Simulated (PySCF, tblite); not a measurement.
# CH3BCl2O: metal-cation adducts, NMR shifts

What do calculations give for the metal-cation adducts, NMR shifts of CH3BCl2O (`COB(Cl)Cl`)?

Computed with tblite 0.8.0 and PySCF 2.14.0 and routines of our own; the level stands in each step. Atoms count from 0.

## 1. The system as given

8 atoms, charge 0, multiplicity 1; geometry from: start built from the parent or by distance geometry.

## 2. Geometry optimisation with GFN2-xTB

The job: settings as JSON, then the geometry in Å.

```
{"job": {"kind": "relax", "xc": "GFN2-xTB", "basis": "xTB"}, "charge": 0, "multiplicity": 1}
C     -1.007600    -0.397200    -0.019800
O     -0.187800     0.281100     0.870300
B      1.140200     0.492400     0.243900
Cl     1.438400     2.094000    -0.677300
Cl     2.476400    -0.738200     0.442500
H     -0.632400    -1.393500    -0.305400
H     -1.218300     0.232100    -0.933200
H     -1.990800    -0.551900     0.485400
```

Run with:

```console
$ OMP_NUM_THREADS=1 python redox_run.py task.json out
```

This one command runs all jobs of the session in turn.

The program printed:

```text
step      E/eV     max force
  0    -493.25261    3.831
  1    -493.59396    2.301
  2    -493.78781    2.156
  3    -493.85469    0.690
  4    -493.88135    0.319
  5    -493.88582    0.288
  6    -493.90387    0.323
  7    -493.91093    0.270
  8    -493.91835    0.240
  9    -493.92546    0.288
 10    -493.93887    0.419
 11    -493.95906    0.520
 12    -493.98217    0.490
 13    -494.00152    0.369
 14    -494.01659    0.255
 15    -494.02283    0.286
 16    -494.03068    0.269
 17    -494.03441    0.179
 18    -494.03588    0.089
 19    -494.03665    0.107
 20    -494.03742    0.117
 21    -494.03825    0.097
 22    -494.03916    0.110
 23    -494.04001    0.088
 24    -494.04073    0.095
 25    -494.04116    0.054
 26    -494.04146    0.062
 27    -494.04186    0.077
 28    -494.04303    0.187
 29    -494.03894    0.883
 30    -494.04780    0.466
 31    -494.05410    0.564
 32    -494.03557    0.279
 33    -494.05213    0.609
 34    -494.03741    0.212
 35    -494.02953    0.482
 36    -494.04064    0.220
 37    -494.07611    0.683
 38    -494.03992    0.231
 39    -494.03756    0.254
 40    -494.03927    0.199
 41    -494.04049    0.177
 42    -494.03943    0.173
 43    -494.03951    0.142
 44    -493.99633    1.074
 45    -494.03969    0.108
 46    -494.03980    0.081
 47    -494.06638    0.837
 48    -494.03978    0.068
 49    -494.03947    0.148
 50    -494.06594    0.672
 51    -494.03947    0.145
 52    -494.03908    0.216
 53    -494.04038    0.030
 54    -494.00579    1.018
 55    -494.04040    0.033
 56    -494.04087    0.088
 57    -494.03967    0.119
 58    -494.03921    0.246
 59    -494.04193    0.165
 60    -494.03770    0.439
 61    -494.05254    0.468
 62    -494.03728    0.441
 63    -493.99134    1.169
 64    -494.03833    0.351
 65    -494.03875    0.290
 66    -494.03941    0.137
 67    -494.04403    0.241
 68    -494.03895    0.231
 69    -494.03773    0.383
 70    -494.03959    0.099
 71    -494.04106    0.093
 72    -494.03858    0.273
 73    -493.97807    1.274
 74    -494.03884    0.230
 75    -494.03904    0.191
 76    -494.04451    0.258
 77    -494.03813    0.322
 78    -494.03010    0.693
 79    -494.03879    0.228
 80    -494.03919    0.152
 81    -494.06009    0.566
 82    -494.03864    0.238
 83    -494.03748    0.365
 84    -494.03967    0.074
 85    -494.04298    0.210
 86    -494.03861    0.233
 87    -494.03249    0.591
 88    -494.03930    0.130
 89    -494.03996    0.037
 90    -494.00901    0.995
 91    -494.04050    0.048
 92    -494.04141    0.123
 93    -494.03867    0.207
 94    -493.99146    1.143
 95    -494.03909    0.153
 96    -494.03944    0.103
 97    -494.07182    0.738
 98    -494.03940    0.099
 99    -494.03838    0.224
100    -494.04310    0.237
101    -494.01898    0.827
102    -494.04304    0.239
103    -494.05019    0.475
104    -494.04020    0.035
105    -494.03887    0.155
106    -494.06531    0.707
107    -494.03881    0.156
108    -494.03553    0.380
109    -494.04025    0.035
110    -494.04217    0.208
111    -494.03563    0.371
112    -494.05353    0.596
113    -494.03533    0.371
114    -493.90179    1.657
115    -494.03532    0.374
116    -494.03723    0.271
117    -494.03980    0.050
118    -494.04266    0.229
119    -494.02664    0.631
120    -494.04672    0.429
121    -494.09147    0.913
122    -494.04302    0.300
123    -494.04000    0.080
124    -494.02843    0.529
125    -494.04130    0.166
126    -494.04317    0.319
127    -494.03656    0.243
128    -494.05405    0.687
129    -494.03617    0.267
130    -493.91104    1.584
131    -494.03637    0.234
132    -494.03819    0.160
133    -494.04046    0.261
134    -494.04425    0.430
135    -494.03093    1.203
136    -494.04390    0.430
137    -494.04461    0.529
138    -494.05110    1.288
139    -494.05002    1.004
140    -494.05541    1.355
141    -494.01312    1.887
142    -494.05826    1.463
143    -494.06068    1.545
144    -494.06984    2.044
145    -494.07661    1.934
146    -494.08751    2.134
147    -494.08473    2.647
148    -494.10069    2.308
149    -494.10697    2.472
150    -494.00144    2.593
151    -494.11905    2.778
152    -494.10948    2.215
153    -494.13230    2.423
154    -494.11582    2.940
155    -494.14256    2.501
156    -494.10872    2.757
157    -494.15832    2.529
158    -494.16872    2.546
159    -494.18149    2.567
160    -494.20316    2.345
161    -494.21030    2.313
162    -494.21263    2.325
163    -494.21280    2.379
164    -494.21258    2.392
165    -494.21423    2.294
166    -494.21553    2.236
167    -494.21855    2.132
168    -494.22201    2.055
169    -494.22674    1.989
170    -494.23268    1.927
171    -494.24221    1.821
172    -494.25549    1.639
173    -494.27232    1.337
174    -494.29154    0.921
175    -494.30719    0.774
176    -494.31561    0.692
177    -494.32091    0.598
178    -494.32430    0.579
179    -494.32639    0.584
180    -494.32783    0.585
181    -494.32905    0.630
182    -494.33005    0.680
183    -494.33091    0.677
184    -494.33246    0.684
185    -494.33576    0.710
186    -494.34337    0.779
187    -494.35867    0.959
188    -494.37051    1.036
189    -494.39169    0.861
190    -494.42777    0.663
191    -494.43872    0.507
192    -494.44748    0.291
193    -494.44705    0.276
194    -494.45334    0.201
195    -494.45506    0.166
196    -494.45794    0.166
197    -494.45967    0.128
198    -494.46040    0.053
199    -494.46056    0.035
200    -494.46061    0.037
201    -494.46062    0.044
202    -494.46063    0.049
203    -494.46063    0.052
204    -494.46064    0.054
205    -494.46066    0.059
206    -494.46071    0.064
207    -494.46082    0.076
208    -494.46111    0.100
209    -494.46155    0.120
210    -494.46216    0.100
211    -494.46378    0.053
212    -494.46360    0.147
213    -494.46454    0.054
214    -494.46519    0.041
215    -494.46435    0.294
216    -494.46622    0.044
217    -494.46663    0.034
218    -494.46366    0.308
219    -494.46687    0.029
220    -494.46703    0.028
221    -494.46665    0.160
222    -494.46730    0.033
223    -494.46742    0.038
224    -494.46755    0.091
225    -494.46773    0.043
226    -494.46785    0.027
227    -494.46810    0.020
228    -494.46817    0.020
229    -494.46820    0.006
```

The steps of the relaxation: (not every step is listed) (the energy doesn't fall at every step)

```csv
step,energy from step 0 (eV),largest force (eV/Å)
0,0.0000,3.8311
1,-0.3413,2.3010
2,-0.5352,2.1557
3,-0.6021,0.6899
4,-0.6287,0.3187
5,-0.6332,0.2880
6,-0.6513,0.3235
7,-0.6583,0.2697
8,-0.6657,0.2396
29,-0.7863,0.8830
50,-0.8133,0.6720
71,-0.7885,0.0935
92,-0.7888,0.1233
113,-0.7827,0.3714
134,-0.7916,0.4302
155,-0.8899,2.5009
176,-1.0630,0.6917
197,-1.2071,0.1282
218,-1.2111,0.3079
224,-1.2149,0.0912
225,-1.2151,0.0425
226,-1.2152,0.0273
227,-1.2155,0.0195
228,-1.2156,0.0197
229,-1.2156,0.0065
```

Close pairs (by a distance rule), those that changed most:

```csv
bond,before (Å),after (Å),change (Å)
O1–B2,1.483,1.320,-0.163
B2–Cl3,1.872,1.753,-0.119
B2–Cl4,1.827,1.728,-0.099
C0–H6,1.129,1.091,-0.038
C0–O1,1.387,1.417,+0.029
C0–H7,1.116,1.090,-0.026
C0–H5,1.102,1.090,-0.012
```

The end geometry stands in the next job.

## 3. Infrared spectrum with GFN2-xTB

The job: settings as JSON, then the geometry in Å.

```
{"job": {"kind": "ir", "xc": "GFN2-xTB", "basis": "xTB"}, "charge": 0, "multiplicity": 1}
C     -1.101022    -0.333082     0.135603
O      0.291344    -0.586147     0.198562
B      1.276694     0.246330    -0.081544
Cl     1.019968     1.898974    -0.606553
Cl     2.889126    -0.352847     0.085785
H     -1.540103    -1.054627    -0.553883
H     -1.303927     0.683468    -0.205132
H     -1.513964    -0.483243     1.133510
```

The program printed:

```text
mode    cm-1     km/mol
  1      76.3      0.10
  2     168.4      0.36
  3     181.1      7.65
  4     229.4      4.01
  5     379.8     12.43
  6     428.7     33.40
  7     481.6      0.39
  8     762.1    144.84
  9     973.5     49.61
 10    1121.1      0.90
 11    1129.6     22.94
 12    1293.8    337.31
 13    1400.5     71.18
 14    1450.1      3.55
 15    1452.8     13.34
 16    2983.3     15.55
 17    2992.3      4.58
 18    2996.6     10.27
ZPE 122.623  H(298)-E 141.878  G(298)-E 41.162 kJ/mol  S 337.80 J/(mol K)
```

Which atoms move in the most intense modes:

```csv
cm⁻¹,km/mol,atoms
429,33.4,"B2 83 %, O1 12 %"
762,144.8,B2 84 %
974,49.6,"C0 41 %, B2 26 %, O1 24 %"
1130,22.9,"H6 41 %, C0 20 %, H5 16 %, H7 14 %"
1294,337.3,"O1 41 %, B2 38 %, C0 11 %"
1400,71.2,"H6 29 %, H5 25 %, H7 25 %"
1453,13.3,"H7 44 %, H5 40 %, H6 10 %"
2983,15.6,H6 92 %
```

## 4. Geometry optimisation at PBE0-D3(BJ)/def2-SVP

The job, as its differences from that of step 3:

```diff
@@ -1,2 +1,2 @@
-{"job": {"kind": "ir", "xc": "GFN2-xTB", "basis": "xTB"}, "charge": 0, "multiplicity": 1}
+{"job": {"xc": "PBE0", "basis": "def2-SVP", "d3": "d3bj", "grid": 1, "kind": "geom"}, "charge": 0, "multiplicity": 1}
 C     -1.101022    -0.333082     0.135603
```

The program printed:

```text
step   0  E = -1059.66567471  max force = 0.015392
step   1  E = -1059.66648974  max force = 0.006775
step   2  E = -1059.66662463  max force = 0.000805
step   3  E = -1059.66662962  max force = 0.000294
optimisation converged
```

Wall time 12 s (1 thread of Arm Neoverse V1, shared host).

Along the way:

```csv
step,energy from step 0 (eV),largest force component (eV/Å)
0,0.0000,0.7915
1,-0.0222,0.3484
2,-0.0258,0.0414
3,-0.0260,0.0151
```

Distances of close pairs at the start and the end, largest changes first:

```csv
bond,before (Å),after (Å),change (Å)
B2–Cl4,1.728,1.755,+0.027
B2–Cl3,1.753,1.767,+0.014
O1–B2,1.320,1.330,+0.010
C0–H5,1.090,1.100,+0.009
C0–H7,1.090,1.099,+0.009
C0–H6,1.091,1.100,+0.009
C0–O1,1.417,1.408,-0.008
```

The final coordinates are the input of the step that follows.

```csv
at the end point,value
point group (found at 0.08 Å tolerance),Cs
"rotational constants (GHz, main isotopes)","3.754, 2.425, 1.487"
dipole moment (D),2.45
```

## 5. Single point (CH3BCl2O): wB97X-D3(BJ)/def2-TZVP

Geometry: PBE0-D3(BJ)/def2-SVP.

The job: settings as JSON, then the geometry in Å.

```
{"job": {"kind": "sp", "xc": "wB97X", "basis": "def2-TZVP", "d3": "d3bj", "grid": 2}, "charge": 0, "multiplicity": 1}
C     -1.089873    -0.333624     0.153760
O      0.292131    -0.599058     0.207718
B      1.279391     0.238476    -0.098164
Cl     0.991858     1.899078    -0.628658
Cl     2.930896    -0.340971     0.033446
H     -1.559217    -1.048926    -0.536935
H     -1.295225     0.692098    -0.185765
H     -1.517649    -0.480466     1.155901
```

The program printed:

```text
coarse grid: 8368 points
cycle   1  E = -1060.5796972299  dE =  7.346e-01  |g| = 6.336e-01  |ddm| = 2.144e+00
cycle   2  E = -1060.5921560252  dE = -1.246e-02  |g| = 6.693e-01  |ddm| = 6.953e-01
cycle   3  E = -1060.6680533493  dE = -7.590e-02  |g| = 5.919e-02  |ddm| = 2.994e-01
cycle   4  E = -1060.6687568760  dE = -7.035e-04  |g| = 3.302e-02  |ddm| = 5.786e-02
cycle   5  E = -1060.6689998847  dE = -2.430e-04  |g| = 4.971e-03  |ddm| = 2.583e-02
cycle   6  E = -1060.6690092824  dE = -9.398e-06  |g| = 1.716e-03  |ddm| = 7.211e-03
final grid: 73232 points
cycle   7  E = -1060.6598502368  dE = -4.935e-05  |g| = 7.957e-03  |ddm| = 3.622e-02
cycle   8  E = -1060.6598506632  dE = -4.263e-07  |g| = 6.792e-03  |ddm| = 6.361e-03
cycle   9  E = -1060.6598572043  dE = -6.541e-06  |g| = 1.178e-03  |ddm| = 3.161e-03
cycle  10  E = -1060.6598574172  dE = -2.129e-07  |g| = 1.538e-04  |ddm| = 5.600e-04
cycle  11  E = -1060.6598574230  dE = -5.780e-09  |g| = 5.552e-05  |ddm| = 1.479e-04
converged SCF energy = -1060.6598574230
```

Wall time 8.1 s (1 thread of Arm Neoverse V1, shared host); peak memory 0.72 GiB.

## 6. Optimising the geometry with GFN2-xTB

This step treats CH3AuBCl2O+, `COB(Cl)Cl.[Au+]`.

The job: settings as JSON, then the geometry in Å.

```
{"job": {"kind": "relax", "xc": "GFN2-xTB", "basis": "xTB"}, "charge": 1, "multiplicity": 1}
C     -1.073600    -0.339700     0.148500
O      0.281400    -0.590400     0.184700
B      1.296800     0.230900    -0.095000
Cl     0.989400     1.913700    -0.649300
Cl     2.927700    -0.344800     0.044800
H     -1.570200    -1.050700    -0.545700
H     -1.294800     0.697900    -0.196800
H     -1.506200    -0.471500     1.160900
Au     0.935800    -2.522700     0.856000
```

The program printed:

```text
step      E/eV     max force
  0    -586.67654    2.573
  1    -586.84806    1.405
  2    -586.91885    0.762
  3    -586.95179    0.723
  4    -587.01698    1.216
  5    -587.12769    1.749
  6    -587.23166    1.295
  7    -587.30260    1.025
  8    -587.37254    0.674
  9    -587.39880    0.845
 10    -587.43823    0.928
 11    -587.47908    0.758
 12    -587.51638    0.373
 13    -587.53284    0.350
 14    -587.54159    0.485
 15    -587.55018    0.343
 16    -587.55556    0.176
 17    -587.55751    0.144
 18    -587.55898    0.115
 19    -587.55965    0.083
 20    -587.56009    0.065
 21    -587.56032    0.044
 22    -587.56047    0.040
 23    -587.56058    0.041
 24    -587.56071    0.053
 25    -587.56086    0.049
 26    -587.56102    0.034
 27    -587.56117    0.048
 28    -587.56133    0.053
 29    -587.56150    0.045
 30    -587.56163    0.032
 31    -587.56171    0.026
 32    -587.56175    0.017
 33    -587.56177    0.016
 34    -587.56179    0.010
```

Relaxation path: (not every step is listed)

```csv
step,energy from step 0 (eV),largest force (eV/Å)
0,0.0000,2.5731
1,-0.1715,1.4052
2,-0.2423,0.7619
3,-0.2752,0.7229
4,-0.3404,1.2159
5,-0.4511,1.7488
6,-0.5551,1.2945
7,-0.6261,1.0252
8,-0.6960,0.6738
10,-0.7617,0.9282
12,-0.8398,0.3727
14,-0.8650,0.4847
16,-0.8790,0.1756
18,-0.8824,0.1147
20,-0.8835,0.0649
22,-0.8839,0.0396
24,-0.8842,0.0530
26,-0.8845,0.0341
28,-0.8848,0.0527
29,-0.8850,0.0448
30,-0.8851,0.0318
31,-0.8852,0.0262
32,-0.8852,0.0175
33,-0.8852,0.0157
34,-0.8852,0.0096
```

Close pairs (by a distance rule), those that changed most:

```csv
bond,before (Å),after (Å),change (Å)
Cl4–Au8,3.061,2.303,-0.758
O1–Au8,2.148,2.663,+0.515
B2–Cl3,1.798,1.681,-0.117
B2–Cl4,1.735,1.834,+0.098
C0–O1,1.378,1.436,+0.057
C0–H6,1.116,1.088,-0.027
C0–H5,1.111,1.089,-0.021
C0–H7,1.109,1.089,-0.019
```

The final coordinates are the input of the step that follows.

## 7. Harmonic vibrations with GFN2-xTB

The job: settings as JSON, then the geometry in Å.

```
{"job": {"kind": "ir", "xc": "GFN2-xTB", "basis": "xTB"}, "charge": 1, "multiplicity": 1}
C     -1.242345    -0.251892     0.125835
O      0.163120    -0.539288     0.188694
B      1.167924     0.265531    -0.107189
Cl     1.193242     1.858191    -0.644454
Cl     2.741693    -0.637225     0.157729
H     -1.698488    -0.963174    -0.561771
H     -1.413984     0.766254    -0.218444
H     -1.656016    -0.385711     1.124715
Au     1.731037    -2.589911     0.843104
```

The program printed:

```text
mode    cm-1     km/mol
  1      57.6      0.20
  2      76.9      0.20
  3      82.9      0.18
  4     162.4      7.14
  5     171.4      1.34
  6     184.2      0.84
  7     290.0      2.66
  8     357.2      4.55
  9     427.2     22.70
 10     519.6     33.53
 11     716.7    106.35
 12     948.0     71.50
 13    1097.2      0.75
 14    1105.2     14.13
 15    1298.1    231.63
 16    1387.3     79.01
 17    1426.3     14.67
 18    1428.6     30.59
 19    3011.5      0.71
 20    3013.6      0.64
 21    3023.9      1.23
ZPE 124.327  H(298)-E 149.195  G(298)-E 30.022 kJ/mol  S 399.71 J/(mol K)
```

Which atoms move in the most intense modes:

```csv
cm⁻¹,km/mol,atoms
427,22.7,"B2 78 %, O1 17 %"
520,33.5,"O1 47 %, Cl3 28 %, B2 13 %"
717,106.3,"B2 78 %, Cl3 10 %"
948,71.5,"C0 38 %, O1 29 %, B2 25 %"
1298,231.6,"B2 43 %, O1 39 %"
1387,79.0,"H6 27 %, H7 26 %, H5 26 %"
1426,14.7,"H6 53 %, H5 22 %, H7 20 %"
1429,30.6,"H7 42 %, H5 41 %, H6 11 %"
```

## 8. Optimising the geometry at PBE0-D3(BJ)/def2-SVP

This step treats CH3AuBCl2O+, `COB(Cl)Cl.[Au+]`.

The job, as its differences from that of step 7:

```diff
@@ -1,2 +1,2 @@
-{"job": {"kind": "ir", "xc": "GFN2-xTB", "basis": "xTB"}, "charge": 1, "multiplicity": 1}
+{"job": {"xc": "PBE0", "basis": "def2-SVP", "d3": "d3bj", "grid": 1, "kind": "geom"}, "charge": 1, "multiplicity": 1}
 C     -1.242345    -0.251892     0.125835
```

The program printed:

```text
step   0  E = -1195.09452299  max force = 0.023730
step   1  E = -1195.09917243  max force = 0.008391
step   2  E = -1195.09963502  max force = 0.002832
step   3  E = -1195.09983106  max force = 0.001902
step   4  E = -1195.09993996  max force = 0.001618
step   5  E = -1195.09996754  max force = 0.000743
step   6  E = -1195.09996281  max force = 0.000413
step   7  E = -1195.09995523  max force = 0.000630
step   8  E = -1195.09995446  max force = 0.000527
step   9  E = -1195.09995424  max force = 0.000444
step  10  E = -1195.09995401  max force = 0.000409
optimisation converged
```

It took 95 s on 1 thread of Arm Neoverse V1, shared host.

Along the way:

```csv
step,energy from step 0 (eV),largest force component (eV/Å)
0,0.0000,1.2202
1,-0.1265,0.4315
2,-0.1391,0.1456
3,-0.1444,0.0978
4,-0.1474,0.0832
5,-0.1482,0.0382
6,-0.1480,0.0212
7,-0.1478,0.0324
8,-0.1478,0.0271
9,-0.1478,0.0228
10,-0.1478,0.0210
```

Close pairs (by a distance rule), those that changed most:

```csv
bond,before (Å),after (Å),change (Å)
Cl4–Au8,2.303,2.401,+0.098
B2–Cl3,1.681,1.715,+0.034
B2–Cl4,1.834,1.853,+0.020
C0–H6,1.088,1.098,+0.009
C0–H7,1.089,1.097,+0.008
C0–H5,1.089,1.097,+0.007
O1–B2,1.321,1.314,-0.007
C0–O1,1.436,1.434,-0.002
```

The end geometry stands in the next job.

```csv
at the end point,value
point group (found at 0.08 Å tolerance),Cs
"rotational constants (GHz, main isotopes)","2.649, 0.517, 0.434"
```

## 9. Single point (CH3AuBCl2O+): wB97X-D3(BJ)/def2-TZVP

Geometry: PBE0-D3(BJ)/def2-SVP.

The job: settings as JSON, then the geometry in Å.

```
{"job": {"kind": "sp", "xc": "wB97X", "basis": "def2-TZVP", "d3": "d3bj", "grid": 2}, "charge": 1, "multiplicity": 1}
C     -1.286575    -0.095683     0.077510
O      0.065001    -0.561999     0.184260
B      1.146803     0.139625    -0.067046
Cl     1.340915     1.757598    -0.600150
Cl     2.717435    -0.804130     0.211481
H     -1.812134    -0.749598    -0.629087
H     -1.312321     0.944111    -0.273837
H     -1.747631    -0.173068     1.070005
Au     1.884714    -2.929241     0.955916
```

The program printed:

```text
coarse grid: 44528 points
cycle   1  E = -1194.2896312866  dE = -1.191e+01  |g| = 2.356e+00  |ddm| = 8.546e+00
cycle   2  E = -1159.9072875527  dE =  3.438e+01  |g| = 6.426e+00  |ddm| = 1.819e+01
cycle   3  E = -1194.7632823206  dE = -3.486e+01  |g| = 1.663e+00  |ddm| = 1.801e+01
cycle   4  E = -1195.9181184898  dE = -1.155e+00  |g| = 1.044e+00  |ddm| = 3.510e+00
cycle   5  E = -1196.1333923744  dE = -2.153e-01  |g| = 2.133e-01  |ddm| = 9.799e-01
cycle   6  E = -1196.1445184375  dE = -1.113e-02  |g| = 1.007e-01  |ddm| = 2.434e-01
cycle   7  E = -1196.1471558340  dE = -2.637e-03  |g| = 5.053e-02  |ddm| = 9.419e-02
cycle   8  E = -1196.1480908764  dE = -9.350e-04  |g| = 1.568e-02  |ddm| = 6.698e-02
cycle   9  E = -1196.1481947542  dE = -1.039e-04  |g| = 5.849e-03  |ddm| = 2.495e-02
cycle  10  E = -1196.1482059561  dE = -1.120e-05  |g| = 1.331e-03  |ddm| = 7.209e-03
cycle  11  E = -1196.1482073680  dE = -1.412e-06  |g| = 4.211e-04  |ddm| = 3.259e-03
final grid: 88824 points
cycle  12  E = -1196.1481724812  dE = -1.447e-07  |g| = 2.659e-04  |ddm| = 1.247e-03
cycle  13  E = -1196.1481725174  dE = -3.620e-08  |g| = 2.215e-04  |ddm| = 5.554e-04
cycle  14  E = -1196.1481725323  dE = -1.488e-08  |g| = 6.739e-05  |ddm| = 1.958e-04
cycle  15  E = -1196.1481725410  dE = -8.707e-09  |g| = 4.410e-05  |ddm| = 3.463e-04
converged SCF energy = -1196.1481725410
```

It took 25 s on 1 thread of Arm Neoverse V1, shared host; peak memory 1 GiB.

(Continued in part 2 of 4.)
